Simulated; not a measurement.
# Ta2Ni: a trial structure relaxed, part 4 of 4

Where does Ta2Ni go from the start given, AlB2 type (P6/mmm, No. 191)?

DFT PBE, scalar-relativistic, plane waves, PAW. The steps go on from the part before.

## Step 5: The relaxation (candidate A)

File input.yaml:

```yaml
crystal:
  lattice:
    - [4.5951069317, 0.0, 0.0]
    - [-2.2975534658, 3.9794793359, 0.0]
    - [0.0, 0.0, 2.6839477476]
  atoms:
    - { symbol: Ta, position: [0.3333333333, 0.6666666667, 0.5] }
    - { symbol: Ta, position: [0.6666666667, 0.3333333333, 0.5] }
    - { symbol: Ni, position: [0.0, 0.0, 0.0] }
basis:
  ecutwfc: 420
kpoints:
  mp_grid: { grid: [12, 12, 18] }
hamiltonian:
  xc: pbe
scf:
  occupations: { method: gaussian, width: 0.1 }
output:
  forces: true
  stress: true
  eigenvalues: true
relax:
  adjacent_minimum: "off"
  f_tol: 0.01
  max_steps: 80
  cell: { stress_tol: 0.05 }
```

Started as:

```
$ dft run input.yaml --threads 1 --pin off --max-ram 2560MiB --backend cpu --events-out ev --progress --plain --runs-dir out
```

What it wrote:

```text
Warning: RAYON_NUM_THREADS=1 ignored (pool sized by the plan → 1); use --threads N
Engine: dft, x86_64-unknown-linux-gnu
Pseudopotentials: kind: paw
Pseudopotential: Ta, paw, valence charge 13, recommended cutoff 420 eV (normal), Ta.paw
Pseudopotential: Ni, paw, valence charge 18, recommended cutoff 420 eV (normal), Ni.paw
Functional definition: PBE
  parameter kappa = 0.804
  parameter beta = 0.06672455060314922
  exchange = pbe_x(kappa = kappa, mu = beta*pi^2/3)
  correlation = pbe_c(beta = beta)
Crystal: 3 atoms, lattice volume = 49.079 Å³
Basis set: ecut = 420 eV, 951 PW (Γ), exchange–correlation on 64×64×36 points (8 copies of the dense FFT grid, shifted against one another)
Bands: 27, of which v1, the nominal top of the filled ones, is band 22 counted from 1 (21 counted from 0)
Symmetry: 24 space group operations
Space group: P6/mmm (ITA 191), of the structure as read, at distance tolerance 3.7e-5 Å
k-points: 190 of 2592
Non-local potential: Ta, projectors of the file, l = 0: 3, l = 1: 2, l = 2: 2, l = 3: 1
Non-local potential: Ni, projectors of the file, l = 0: 3, l = 1: 2, l = 2: 3, l = 3: 1
PAW form: soft (Blöchl's): semilocal exchange-correlation on the pseudo side does not see the compensation charge
PAW one-centre angular grid: Ta, 590 points (default); XC on 64 Gauss nodes
PAW one-centre angular grid: Ni, 590 points (default); XC on 64 Gauss nodes
Initial density: superposition of atomic densities (neutral atoms: chi_scale 0, normalization atom), corrected by the library's trained network
Initial wavefunctions: pseudopotential atomic-orbital guess
Functional: x = pbe(κ = 0.804, μ = 0.2195149727645171), c = pbe(β = 0.06672455060314922)
SCF iter   1: F=—  HF=-25702.767298 eV  |F-HF|=—  |Δ(HF+E_count)|=         —  Δρ=1.07e-2  dr2=4.32e-2  ethr=1.77e-3  ⟨swp⟩=4.6  Hψ=17878  notcnv=0
preconditioner: auto → none  [metal: Δε(μ)=0.002 eV  Ē_g=4.401 eV  σ=0.100 eV  W_gap=0.01  n_scr=8 (ndim 8)  ℏωp=23.7 eV  f_vac=0.000  D(μ)=5.38/eV (n_scr^D=68)  sad-step TF]
SCF iter   2: F=—  HF=-25702.766975 eV  |F-HF|=—  |Δ(HF+E_count)|=   3.23e-4  Δρ=8.80e-3  dr2=4.28e-2  ethr=9.82e-5  ⟨swp⟩=1.1  Hψ=6662  notcnv=0
SCF iter   3: F=—  HF=-25702.764407 eV  |F-HF|=—  |Δ(HF+E_count)|=   2.57e-3  Δρ=2.76e-3  dr2=3.35e-3  ethr=9.73e-5  ⟨swp⟩=1.0  Hψ=5086  notcnv=0
SCF iter   4: F=—  HF=-25702.764307 eV  |F-HF|=—  |Δ(HF+E_count)|=   1.00e-4  Δρ=3.56e-4  dr2=2.08e-5  ethr=7.61e-6  ⟨swp⟩=1.1  Hψ=5104  notcnv=0
SCF iter   5: F=—  HF=-25702.764297 eV  |F-HF|=—  |Δ(HF+E_count)|=   9.86e-6  Δρ=2.24e-4  dr2=1.31e-5  ethr=4.73e-8  ⟨swp⟩=2.1  Hψ=9311  notcnv=0
SCF iter   6: F=—  HF=-25702.764295 eV  |F-HF|=—  |Δ(HF+E_count)|=   2.21e-6  Δρ=2.87e-5  dr2=2.15e-7  ethr=2.98e-8  ⟨swp⟩=2.0  Hψ=6758  notcnv=0
SCF iter   7: F=-25702.764295 eV  HF=-25702.764295 eV  |F-HF|=1.43e-9  |Δ(HF+E_count)|=   3.44e-8  Δρ=3.45e-6  dr2=3.28e-9  ethr=2.27e-10  ⟨swp⟩=5.1  Hψ=19456  notcnv=0
the search or the solves at the SCF's close seem to have found levels that the self-consistency loop had missed (the run counts 1). By its estimate they hold under 1e-12 electrons; where the run keeps them, the occupations were computed again with them
SCF 1 converged in 7 iterations: F = -25702.764295 eV  dr2 = 3.28e-9
relax step   1: F+E_penalty+E_count = -25702.76429478 eV  Δ(F+E_penalty+E_count) = +0.000e0 eV  max|allowed force component| = 1.480e-16 eV/Å  Δτ_max = 0.0000 Å  P = -0.169 GPa  Ω = 49.079 Å³  (7 SCF iters, dr2 threshold 1.00e-7 eV, accepted)
Crystal: 3 atoms, lattice volume = 48.992 Å³
Basis set: ecut = 420 eV, 939 PW (Γ), exchange–correlation on 64×64×36 points (8 copies of the dense FFT grid, shifted against one another)
Initial density: handed on by an earlier stage of this run
Initial wavefunctions: those handed on with the density
iter 1 solved again at ethr=2.33e-6 eV; its pass at ethr=3.10e-3 eV (dr2=1.03e-3 eV) is discarded
SCF iter   1: F=—  HF=-25702.764786 eV  |F-HF|=—  |Δ(HF+E_count)|=         —  Δρ=1.61e-3  dr2=1.21e-3  ethr=2.33e-6  ⟨swp⟩=2.1  Hψ=25453  notcnv=0
preconditioner: auto → none  [metal: Δε(μ)=0.001 eV  Ē_g=4.381 eV  σ=0.100 eV  W_gap=0.01  n_scr=8 (ndim 8)  ℏωp=23.7 eV  f_vac=0.000  D(μ)=5.67/eV (n_scr^D=68)]
SCF iter   2: F=—  HF=-25702.764633 eV  |F-HF|=—  |Δ(HF+E_count)|=   1.53e-4  Δρ=4.05e-4  dr2=7.67e-5  ethr=2.33e-6  ⟨swp⟩=1.0  Hψ=5141  notcnv=0
SCF iter   3: F=—  HF=-25702.764611 eV  |F-HF|=—  |Δ(HF+E_count)|=   2.13e-5  Δρ=1.84e-4  dr2=1.35e-5  ethr=1.74e-7  ⟨swp⟩=1.0  Hψ=5136  notcnv=0
SCF iter   4: F=—  HF=-25702.764611 eV  |F-HF|=—  |Δ(HF+E_count)|=   5.05e-7  Δρ=3.89e-5  dr2=3.48e-7  ethr=3.07e-8  ⟨swp⟩=2.4  Hψ=7621  notcnv=0
iter 5 did not close the SCF: its close was put off for the readings that it lacked (scf_convergence_deferred on its scf_iter line)
SCF iter   5: F=-25702.764611 eV  HF=-25702.764611 eV  |F-HF|=1.13e-8  |Δ(HF+E_count)|=   8.75e-8  Δρ=1.13e-5  dr2=1.76e-8  ethr=7.90e-10  ⟨swp⟩=2.0  Hψ=8202  notcnv=0
SCF iter   6: F=-25702.764611 eV  HF=-25702.764611 eV  |F-HF|=5.28e-10  |Δ(HF+E_count)|=   1.51e-8  Δρ=2.29e-6  dr2=1.19e-9  ethr=4.00e-11  ⟨swp⟩=2.3  Hψ=16582  notcnv=0
SCF 2 converged in 6 iterations: F = -25702.764611 eV  dr2 = 1.19e-9
relax step   2: F+E_penalty+E_count = -25702.76461084 eV  Δ(F+E_penalty+E_count) = -3.161e-4 eV  max|allowed force component| = 2.961e-16 eV/Å  Δτ_max = 0.0000 Å  P = +0.195 GPa  Ω = 48.992 Å³  energy of the carried Pulay correction = +2.789e-5 eV  (6 SCF iters, dr2 threshold 3.00e-7 eV, accepted)
Crystal: 3 atoms, lattice volume = 49.066 Å³
iter 1 solved again at ethr=8.20e-7 eV; its pass at ethr=3.10e-3 eV (dr2=3.61e-4 eV) is discarded
SCF iter   1: F=—  HF=-25702.764676 eV  |F-HF|=—  |Δ(HF+E_count)|=         —  Δρ=8.86e-4  dr2=3.69e-4  ethr=8.20e-7  ⟨swp⟩=2.3  Hψ=24408  notcnv=0
preconditioner: auto → none  [metal: Δε(μ)=0.003 eV  Ē_g=4.377 eV  σ=0.100 eV  W_gap=0.02  n_scr=8 (ndim 8)  ℏωp=23.7 eV  f_vac=0.000  D(μ)=5.64/eV (n_scr^D=68)]
SCF iter   2: F=—  HF=-25702.764662 eV  |F-HF|=—  |Δ(HF+E_count)|=   1.47e-5  Δρ=2.63e-4  dr2=4.08e-5  ethr=8.20e-7  ⟨swp⟩=1.0  Hψ=5130  notcnv=0
SCF iter   3: F=—  HF=-25702.764640 eV  |F-HF|=—  |Δ(HF+E_count)|=   2.20e-5  Δρ=1.02e-4  dr2=3.74e-6  ethr=9.28e-8  ⟨swp⟩=1.1  Hψ=5148  notcnv=0
iter 4 did not close the SCF: its close was put off for the readings that it lacked (scf_convergence_deferred on its scf_iter line)
SCF iter   4: F=-25702.764640 eV  HF=-25702.764640 eV  |F-HF|=1.74e-8  |Δ(HF+E_count)|=   1.96e-7  Δρ=1.58e-5  dr2=4.67e-8  ethr=8.50e-9  ⟨swp⟩=2.1  Hψ=6173  notcnv=0
iter 5 did not close the SCF: its close was put off for the readings that it lacked (scf_convergence_deferred on its scf_iter line)
SCF iter   5: F=-25702.764640 eV  HF=-25702.764640 eV  |F-HF|=4.00e-9  |Δ(HF+E_count)|=   4.29e-9  Δρ=6.29e-6  dr2=4.23e-9  ethr=1.06e-10  ⟨swp⟩=2.0  Hψ=9207  notcnv=0
SCF iter   6: F=-25702.764640 eV  HF=-25702.764640 eV  |F-HF|=5.09e-11  |Δ(HF+E_count)|=   4.68e-9  Δρ=6.51e-7  dr2=9.64e-11  ethr=9.61e-12  ⟨swp⟩=2.0  Hψ=14215  notcnv=0
SCF 3 converged in 6 iterations: F = -25702.764640 eV  dr2 = 9.64e-11
relax step   3: F+E_penalty+E_count = -25702.76463956 eV  Δ(F+E_penalty+E_count) = -2.872e-5 eV  max|allowed force component| = 8.635e-17 eV/Å  Δτ_max = 0.0000 Å  P = -0.071 GPa  Ω = 49.066 Å³  energy of the carried Pulay correction = +2.549e-6 eV  (6 SCF iters, dr2 threshold 3.00e-7 eV, accepted)
Crystal: 3 atoms, lattice volume = 49.043 Å³
iter 1 solved again at ethr=5.53e-8 eV; its pass at ethr=3.10e-3 eV (dr2=2.44e-5 eV) is discarded
SCF iter   1: F=—  HF=-25702.764669 eV  |F-HF|=—  |Δ(HF+E_count)|=         —  Δρ=2.28e-4  dr2=2.46e-5  ethr=5.53e-8  ⟨swp⟩=2.0  Hψ=24504  notcnv=0
preconditioner: auto → none  [metal: Δε(μ)=0.003 eV  Ē_g=4.378 eV  σ=0.100 eV  W_gap=0.02  n_scr=8 (ndim 8)  ℏωp=23.7 eV  f_vac=0.000  D(μ)=5.65/eV (n_scr^D=68)]
SCF iter   2: F=—  HF=-25702.764641 eV  |F-HF|=—  |Δ(HF+E_count)|=   2.76e-5  Δρ=7.52e-5  dr2=3.36e-6  ethr=5.53e-8  ⟨swp⟩=1.0  Hψ=5130  notcnv=0
SCF iter   3: F=—  HF=-25702.764653 eV  |F-HF|=—  |Δ(HF+E_count)|=   1.19e-5  Δρ=2.63e-5  dr2=2.11e-7  ethr=7.63e-9  ⟨swp⟩=1.0  Hψ=5130  notcnv=0
iter 4 did not close the SCF: its close was put off for the readings that it lacked (scf_convergence_deferred on its scf_iter line)
SCF iter   4: F=-25702.764653 eV  HF=-25702.764653 eV  |F-HF|=5.38e-10  |Δ(HF+E_count)|=   2.04e-8  Δρ=4.13e-6  dr2=2.45e-9  ethr=4.80e-10  ⟨swp⟩=2.0  Hψ=6723  notcnv=0
iter 5 did not close the SCF: its close was put off for the readings that it lacked (scf_convergence_deferred on its scf_iter line)
SCF iter   5: F=-25702.764653 eV  HF=-25702.764653 eV  |F-HF|=4.37e-11  |Δ(HF+E_count)|=  8.73e-10  Δρ=9.72e-7  dr2=1.53e-10  ethr=5.58e-12  ⟨swp⟩=2.0  Hψ=9340  notcnv=0
SCF iter   6: F=-25702.764653 eV  HF=-25702.764653 eV  |F-HF|=0.00e0  |Δ(HF+E_count)|=  8.00e-11  Δρ=1.20e-7  dr2=5.95e-12  ethr=1.00e-12  ⟨swp⟩=2.0  Hψ=13801  notcnv=0
SCF 4 converged in 6 iterations: F = -25702.764653 eV  dr2 = 5.95e-12
relax step   4: F+E_penalty+E_count = -25702.76465295 eV  Δ(F+E_penalty+E_count) = -1.339e-5 eV  max|allowed force component| = 1.727e-16 eV/Å  Δτ_max = 0.0000 Å  P = +0.002 GPa  Ω = 49.043 Å³  energy of the carried Pulay correction = +1.046e-5 eV  (6 SCF iters, dr2 threshold 1.75e-8 eV, accepted)
Initial wavefunctions: pseudopotential atomic-orbital guess (no wavefunctions were taken with the density)
iter 1 solved again at ethr=7.76e-8 eV; its pass at ethr=3.10e-3 eV (dr2=3.41e-5 eV) is discarded
SCF iter   1: F=—  HF=-25702.764662 eV  |F-HF|=—  |Δ(HF+E_count)|=         —  Δρ=6.25e-6  dr2=6.84e-9  ethr=7.76e-8  ⟨swp⟩=3.1  Hψ=33118  notcnv=0
eigensolver tolerance schedule: the retry pair's looser diagonalisation over-reported the residual by 4990.22 of it (diagonalisation noise at 0.14 of the residual, at the tolerance the schedule requests for it); recorded, not acted on — ethr = c·dr2/N_el stays at c = 1.0e-1
SCF iter   2: F=—  HF=-25702.764643 eV  |F-HF|=—  |Δ(HF+E_count)|=   1.93e-5  Δρ=4.42e-6  dr2=4.37e-9  ethr=1.55e-11  ⟨swp⟩=3.0  Hψ=11261  notcnv=0
SCF iter   3: F=—  HF=-25702.764643 eV  |F-HF|=—  |Δ(HF+E_count)|=  3.27e-11  Δρ=1.95e-6  dr2=6.40e-10  ethr=9.94e-12  ⟨swp⟩=1.5  Hψ=5271  notcnv=0
SCF iter   4: F=—  HF=-25702.764643 eV  |F-HF|=—  |Δ(HF+E_count)|=  2.47e-10  Δρ=3.61e-7  dr2=5.13e-11  ethr=1.45e-12  ⟨swp⟩=2.3  Hψ=7971  notcnv=0
iter 5 did not close the SCF: its close was put off for the readings that it lacked (scf_convergence_deferred on its scf_iter line)
SCF iter   5: F=-25702.764643 eV  HF=-25702.764643 eV  |F-HF|=1.09e-11  |Δ(HF+E_count)|=  1.09e-11  Δρ=2.78e-7  dr2=2.49e-11  ethr=1.00e-12  ⟨swp⟩=1.0  Hψ=5130  notcnv=0
iter 6 did not close the SCF: its close was put off for the readings that it lacked (scf_convergence_deferred on its scf_iter line)
SCF iter   6: F=-25702.764643 eV  HF=-25702.764643 eV  |F-HF|=7.28e-12  |Δ(HF+E_count)|=  3.64e-12  Δρ=9.61e-8  dr2=2.83e-12  ethr=1.00e-12  ⟨swp⟩=1.0  Hψ=5130  notcnv=0
iter 7 did not close the SCF: its close was put off for the readings that it lacked (scf_convergence_deferred on its scf_iter line)
SCF iter   7: F=-25702.764643 eV  HF=-25702.764643 eV  |F-HF|=0.00e0  |Δ(HF+E_count)|=  3.64e-12  Δρ=2.37e-8  dr2=1.77e-13  ethr=1.00e-12  ⟨swp⟩=1.0  Hψ=5130  notcnv=0
iter 8 did not close the SCF: its close was put off for the readings that it lacked (scf_convergence_deferred on its scf_iter line)
SCF iter   8: F=-25702.764643 eV  HF=-25702.764643 eV  |F-HF|=0.00e0  |Δ(HF+E_count)|=  7.28e-12  Δρ=2.75e-9  dr2=3.02e-15  ethr=1.00e-12  ⟨swp⟩=1.0  Hψ=5130  notcnv=0
SCF iter   9: F=-25702.764643 eV  HF=-25702.764643 eV  |F-HF|=7.28e-12  |Δ(HF+E_count)|=  1.09e-11  Δρ=8.34e-10  dr2=2.62e-16  ethr=1.00e-12  ⟨swp⟩=2.1  Hψ=15160  notcnv=0
SCF 5 converged in 9 iterations: F = -25702.764643 eV  dr2 = 2.62e-16
relax step   5: F+E_penalty+E_count = -25702.76464282 eV  Δ(F+E_penalty+E_count) = +1.013e-5 eV  max|allowed force component| = 4.934e-17 eV/Å  Δτ_max = 0.0000 Å  P = +0.002 GPa  Ω = 49.043 Å³  stress off target by 4.57e-3 GPa  SCF on the basis re-selected at this cell (its energy is not comparable with the rows above)  (9 SCF iters)
basis re-selected at this cell: Δ(F+E_penalty+E_count) = +1.013e-5 eV, ΔP = -0.000 GPa vs the last step (what re-selecting the basis moved, of the pressure what is left beyond the Pulay correction that the steps carried, after the strain that the cell walked since its last selection, with what the two solves' SCF thresholds leave and, on support functions, any second-order correction that the steps lacked; it is no measure of the basis error at this ecutwfc). This SCF's stress stands 4.57e-3 GPa from its target on what of the cell is left free (relax.cell.stress_tol is 5.00e-2 GPa) and its largest allowed force component is 4.93e-17 eV/Å (relax.f_tol is 1.00e-2 eV/Å): within both
SCF converged after 9 iterations
Free energy (F): -25702.764643 eV
Harris-Foulkes:  -25702.764643 eV  (|F-HF|=7.28e-12)
Internal energy: -25702.736391 eV  (E = F + TS)
E sigma→0 (E₀):  -25702.750517 eV
Entropy (-TS):   -0.028252 eV (-9.417 meV/atom)
Fermi energy:    17.741890 eV
--- Per-component energies (eV) ---
  E_band       = -525.509930
  E_kinetic    = 1013.832525
  E_local      = -5248.106243  (includes V_loc(G=0)·N_el)
  E_nonlocal   = 668.073486
  E_hartree    = 2155.021544
  E_xc         = -520.603200
  E_vxc        = -515.966010  (∫ρ·V_xc dr)
  E_paw        = -18424.422135  (= ΣΔE_a)
  E_vpaw       = -753.387528  (= ΣTr[D̂ρ^β])
  E_aug_tail   = 0.000752  (compensation charges beyond the density's cutoff)
  E_ewald      = -5346.533120
  E_smearing   = -0.028252  (= −TS)
  E_closure    = 0.000000  (closes the sum)
  Σ components = -25702.764643   (vs F -25702.764643, Δ=0.00e0)
--- Forces (eV/Å), atoms counted from 1 ---
  atom   1  Ta     0.00000000     0.00000000     0.00000000
  atom   2  Ta    -0.00000000    -0.00000000     0.00000000
  atom   3  Ni     0.00000000     0.00000000     0.00000000
  max |Σ_I F_I| component: 1.85e-17 eV/Å
--- Stress (GPa, compression-positive) ---
        0.004573       0.000000       0.000000
        0.000000       0.004573       0.000000
        0.000000       0.000000      -0.002995
  P = ⅓ Tr σ = 0.0021 GPa (0.021 kbar)
--- Band table (eV; the first three rows and the last of 190) ---
  k-point 0: bands = ["-85.2443", "-49.7192", "-49.5317", "-45.6361", "-45.6146", "-45.6146", "-16.7638", "-16.7638", "-15.7455", "-15.7455", "-15.5799", "-15.3660", "9.6832", "14.2368", "15.8539", "15.8573", "15.8573", "15.9219", "15.9219", "16.1722", "16.7317", "16.7317", "17.9816", "17.9816", "21.0419", "21.0419", "22.8720"]
  k-point 1: bands = ["-85.2442", "-49.7157", "-49.5284", "-45.6377", "-45.6145", "-45.6145", "-16.7582", "-16.7582", "-15.7412", "-15.7412", "-15.6281", "-15.4099", "9.7784", "14.3385", "15.8266", "15.8266", "15.8611", "15.8611", "16.0526", "16.2379", "16.8116", "16.8116", "17.9828", "17.9828", "20.7872", "20.7872", "22.8915"]
  k-point 2: bands = ["-85.2439", "-49.7059", "-49.5189", "-45.6420", "-45.6141", "-45.6141", "-16.7419", "-16.7419", "-15.7650", "-15.7287", "-15.7287", "-15.5352", "10.0532", "14.6215", "15.7252", "15.7252", "15.7282", "15.7282", "16.4438", "16.6397", "17.0024", "17.0024", "17.9780", "17.9780", "20.2421", "20.2421", "22.8719"]
  k-point 189: bands = ["-85.2404", "-49.5141", "-49.5141", "-45.6860", "-45.6102", "-45.6102", "-16.8716", "-16.8716", "-16.6942", "-16.0934", "-16.0934", "-15.4627", "13.0075", "15.2013", "15.2013", "15.3255", "15.3255", "15.5599", "16.2978", "16.2978", "17.4212", "17.5527", "17.5527", "20.1209", "20.6268", "22.3331", "22.3331"]
--- Relaxed structure (4 steps of the walk, 4 accepted, 1 SCFs on fresh bases) ---
  F+E_penalty+E_count = -25702.76464282 eV   max|allowed force component| = 4.934e-17 eV/Å   (the final SCF, on the basis selected at the relaxed cell)
  cell:  # Å, volume = 49.0433 Å³
    - [4.599370727524196, -2.889435272095551e-11, 0.0]
    - [-2.299685363737075, 3.9831718914729164, 0.0]
    - [0.0, 0.0, 2.6770224369595117]
  atoms:
    - { symbol: Ta, position: [0.3333333333333333, 0.6666666666666665, 0.5] }
    - { symbol: Ta, position: [0.6666666666666666, 0.3333333333333333, 0.5] }
    - { symbol: Ni, position: [8.797721193448027e-36, -3.360870197674776e-36, 0.0] }
```

Run time: 51 s. Hardware: 1 thread of Intel Xeon Platinum 8488C (Sapphire Rapids), shared host; peak memory 0.54 GiB.

The steps of the relaxation:

```csv
step,E - E(step 1) (eV/cell),largest force component (eV/Å),pressure (GPa),volume (Å³)
1,0.0000,0.0000,-0.17,49.08
2,-0.0003,0.0000,0.19,48.99
3,-0.0003,0.0000,-0.07,49.07
4,-0.0004,0.0000,0.00,49.04
5,-0.0003,0.0000,0.00,49.04
```

Step 1 is the start. Step 5 repeats the geometry before it on a plane-wave basis chosen anew for that cell, so its energy need not be comparable with the rows above.

|  | before | after | change |
| --- | --- | --- | --- |
| a (Å) | 4.595 | 4.599 | +0.1 % |
| b (Å) | 4.595 | 4.599 | +0.1 % |
| c (Å) | 2.684 | 2.677 | -0.3 % |
| volume (Å³/atom) | 16.36 | 16.35 | -0.1 % |
| shortest distance (Å) | 2.653 | 2.655 | +0.1 % |
| space group (0.01 Å) | P6/mmm | P6/mmm | same |

Forces and stress were held to the start's 24 operations: a distortion of lower symmetry was not tested.

## Step 6: Variant: hubbard.sites [{species: Ni, l: d, u_eff: 3.0}], hubbard.double_counting fll, chi_scale 0.0

File input.yaml:

```yaml
crystal:
  lattice:
    - [4.5993707275, 0.0, 0.0]
    - [-2.2996853637, 3.9831718915, 0.0]
    - [0.0, 0.0, 2.677022437]
  atoms:
    - { symbol: Ta, position: [0.3333333333, 0.6666666667, 0.5] }
    - { symbol: Ta, position: [0.6666666667, 0.3333333333, 0.5] }
    - { symbol: Ni, position: [0.0, 0.0, 0.0] }
basis:
  ecutwfc: 420
kpoints:
  mp_grid: { grid: [12, 12, 18] }
hamiltonian:
  xc: pbe
  hubbard: { sites: [{ species: Ni, l: d, u_eff: 3.0 }], double_counting: fll }
scf:
  occupations: { method: gaussian, width: 0.1 }
  initial_density: { chi_scale: 0.0 }
output:
  forces: true
  eigenvalues: true
  stress: true
```

Started as:

```
$ dft run input.yaml --threads 1 --pin off --max-ram 2560MiB --backend cpu --events-out ev --progress --plain --runs-dir out
```

What it wrote, cut to the lines that bear on the results:

```text
Warning: RAYON_NUM_THREADS=1 ignored (pool sized by the plan → 1); use --threads N
Ta: projections on atomic orbitals take those of the free atom [Kr 4d10 4f14] 5s2 5p6 5d3 6s2, of charge +0.00 (hamiltonian.pseudopotentials.projection_atoms); the dataset's partial waves leave at most 6.0e-5 of an orbital's norm unspanned inside its sphere
[...]
--- Forces (eV/Å), atoms counted from 1 ---
  atom   1  Ta    -0.00000000    -0.00000000     0.00000000
  atom   2  Ta     0.00000000     0.00000000     0.00000000
  atom   3  Ni     0.00000000    -0.00000000     0.00000000
[...]
--- Stress (GPa, compression-positive) ---
        0.120266       0.000000       0.000000
       -0.000000       0.120266       0.000000
        0.000000       0.000000       0.714014
  P = ⅓ Tr σ = 0.3182 GPa (3.182 kbar)
--- Band table (eV; the first three rows and the last of 190) ---
[... band rows left out ...]
[...]
Occupation matrices written to <dir>
```

Wall time 22 s (1 thread of Intel Xeon Platinum 8488C (Sapphire Rapids), shared host); peak memory 0.69 GiB.

```
    run     ending                                          energy change  pressure (GPa)  gap (eV)  force (eV/Å)  cycles  time
 step 5  converged                                                      0             0.0      0.00          0.00       -  51 s
variant  converged  +519.5 meV/atom (U changed: no physical gain or loss)             0.3      0.00          0.00      11  22 s
```

Changing the Hubbard U and start moves the energy by +519.5 meV/atom, and the pressure goes from 0.0 to 0.3 GPa. The U term adds an energy of its own, so the shift says nothing about which run is better.

## Step 7: Ranking

What follows sums up all 4 parts.

Formation energies count from the elements, computed with the same settings in runs not shown here.

Rows marked E are candidates relaxed earlier by the same steps.

| candidate | start | space group at the end | atoms | volume (Å³/atom) | energy above the lowest (meV/atom) | gap on the mesh (eV) | formation energy (eV/atom) |
| --- | --- | --- | --- | --- | --- | --- | --- |
| A | AlB2 type (P6/mmm, No. 191) | P6/mmm | 3 | 16.35 | 0.0 | 0.00 | +0.490 |
| E1 | beta-cristobalite type (Fd-3m, No. 227) | Fd-3m | 6 | 47.94 | 2896.6 | 0.00 | +3.387 |

A (P6/mmm) is lowest, 2897 meV/atom under E1. The ranking holds among these candidates alone. The lowest formation energy here, +0.49 eV/atom, is positive, so the elements lie lower than the structures tried; another structure of the compound can lie lower. Spin-orbit coupling is left out for Ta. A spin-polarised run here lost its starting moments, which speaks against magnetism, though one start doesn't rule it out.
